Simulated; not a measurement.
# PaSb (NiAs type): which electronic and magnetic state is lowest

Task: compare starts of the moments and shells of PaSb (NiAs type) at a fixed cell. This structure was made by substitution into a known type, so it needn't be the compound's stable form.

Computed with an electronic-structure code (DFT PBE+U (U_eff = 3 eV on Pa 5f), scalar-relativistic, plane waves, PAW, unless a step's input says otherwise).

8 further runs of the same task are left out: 8 that didn't finish.

## 1. The structure to begin with

It takes space group P6_3/mmc (No. 194, hexagonal). Conventional cell: a = 4.415 Å, b = 4.415 Å, c = 7.637 Å, α = 90.00°, β = 90.00°, γ = 120.00°. Pa (site symmetry -3m) is surrounded by 6 Sb at 3.18 Å. Sb (site symmetry -6m2) has 6 Pa at 3.18 Å as nearest neighbours.

Structure file:

```cif
data_structure
_symmetry_space_group_name_H-M 'P 1'
_symmetry_Int_Tables_number 1
_cell_length_a 4.4145
_cell_length_b 4.4145
_cell_length_c 7.6367
_cell_angle_alpha 90.000
_cell_angle_beta 90.000
_cell_angle_gamma 120.000
_cell_volume 128.88
loop_
_atom_site_label
_atom_site_type_symbol
_atom_site_fract_x
_atom_site_fract_y
_atom_site_fract_z
_atom_site_occupancy
Pa1 Pa 0.00000 0.00000 0.00000 1
Pa2 Pa 0.00000 0.00000 0.50000 1
Sb1 Sb 0.33333 0.66666 0.25004 1
Sb2 Sb 0.66667 0.33334 0.74996 1
```

This cell comes from an earlier session at PBE+U (U_eff = 3 eV on Pa 5f): 32.221 Å³/atom at -0.09 GPa, on a 8×8×4 mesh, a metal on this mesh, moments in the atoms' spheres Pa 0.98 μB.

## 2. Carried from the relaxation

Contents of input.yaml:

```yaml
crystal:
  lattice:
    - [4.4145033399, 2.8033e-06, 0.0001150573]
    - [-2.2072492424, 3.8230678325, 0.0]
    - [-0.0002625915, -0.0001516073, 7.6366818711]
  atoms:
    - { symbol: Pa, position: [0.0, 0.0, 0.0], spin: 1.08 }
    - { symbol: Pa, position: [0.0, 0.0, 0.5], spin: 1.08 }
    - { symbol: Sb, position: [0.3333268, 0.6666634, 0.2500359173] }
    - { symbol: Sb, position: [0.6666732, 0.3333366, 0.7499640827] }
basis:
  ecutwfc: 420
  ecutrho_ratio: 4
kpoints:
  mp_grid: { grid: [4, 4, 2] }
hamiltonian:
  xc: pbe
  hubbard: { sites: [{ species: Pa, l: f, u_eff: 3.0 }] }
scf:
  occupations: { method: gaussian, width: 0.05 }
  lower_state_search: "off"
output:
  forces: true
  stress: true
  eigenvalues: true
  populations: true
  hubbard: { sites: [{ species: Pa, l: f }] }
magnetization:
  spin_polarized: true
checkpoint:
  read: start.run
  write: ck
  compress: false
  write_wavefunctions: false
  write_every: 100000
```

The run starts from a saved state of the same cell, the folder start.run.

The log of the run, cut to the lines that bear on the results:

```text
Warning: 8 symmetry operations that the atoms keep within the bar at which the run's group was sought (crystal.symmetry.tolerance 1.0e-5, or twice it) were not taken beside the 4 unitary ones that the detection took (of a slab, those that keep its plane). If the more symmetric cell is [...]
Warning: checkpoint.read: spin seed differs: saved 0e83af6111c1…, current 661dc9bfa6e2…; the loaded state replaces the seed-built initial guess (but the starting_ns of a DFT+U solve that opens without the state's occupation matrices), so the run may converge into the producing seed's [...]
Warning: RAYON_NUM_THREADS=2 ignored (pool sized by the plan → 2); use --threads N
Pa: projections on atomic orbitals take those of the free atom [Xe 4f14 5d10] 5f2 6s2 6p6 6d1 7s2, of charge +0.00 (hamiltonian.pseudopotentials.projection_atoms); the dataset's partial waves leave at most 6.5e-5 of an orbital's norm unspanned inside its sphere
[...]
     1     Pa     13.0788     1.0930
     2     Sb     14.8694    -0.0655
     3     Sb     14.8694    -0.0655
  spilling = 0.001860 (of n_electrons = 56.000000)
--- Occupation matrices: 2 shells (run DFT+U table (all-electron-ortho-atomic); ε = 3.52e-3) ---
  Pa0 f_5F: site group C2h (2/m)
  Pa0 f_5F up     Tr n = 1.1739  λ = 0.019 0.024 0.029 0.029 0.051 0.051 0.971  [y(3x2-y2) 0.53 Bu(1.00) | x(x2-3y2) 1.00 Au(1.00) | 2× xz2 0.30 Au(0.50) | 2× xyz 0.30 Au(0.50) | z3 0.53 Bu(1.00)]
  Pa0 f_5F dn     Tr n = 0.2063  λ = 0.012 0.023 0.023 0.023 0.030 0.047 0.047  [z3 0.62 Bu(1.00) | 3× x(x2-3y2) 0.33 Au(0.67) | y(3x2-y2) 0.62 Bu(1.00) | 2× xyz 0.34 Au(0.50)]
  Pa1 f_5F: site group C2h (2/m)
  Pa1 f_5F up     Tr n = 1.1739  λ = 0.019 0.024 0.029 0.029 0.051 0.051 0.971  [y(3x2-y2) 0.53 Bu(1.00) | x(x2-3y2) 1.00 Au(1.00) | 2× yz2 0.30 Au(0.50) | 2× z(x2-y2) 0.30 Au(0.50) | z3 0.53 Bu(1.00)]
  Pa1 f_5F dn     Tr n = 0.2064  λ = 0.012 0.023 0.023 0.023 0.030 0.047 0.047  [z3 0.62 Bu(1.00) | 3× x(x2-3y2) 0.33 Au(0.67) | y(3x2-y2) 0.62 Bu(1.00) | 2× z(x2-y2) 0.34 Au(0.50)]
  Tr n, λ and their labels are of the run-group-symmetrised matrices; stabiliser: 4 of 8 elements of G0×{1,Θ} (closed), max defect 1.4e-15 at τ = 7.5e-4
```

Run time: 11 s. Hardware: 2 threads of an x86-64 CPU, shared host; peak memory 0.59 GiB.

Read off: volume 32.221 Å³/atom, pressure -0.05 GPa, a metal on this mesh, moments in the atoms' spheres Pa 0.96 μB.

The shells' filling, with natural orbitals sorted by occupation:

| shell | channel | electrons | over 0.8 | 0.2 to 0.8 | under 0.2 |
| --- | --- | --- | --- | --- | --- |
| Pa 5f (atom 1) | up | 1.17 | 1 | 0 | 6 |
| Pa 5f (atom 1) | down | 0.21 | 0 | 0 | 7 |

(Part 1 of 3 ends here.)
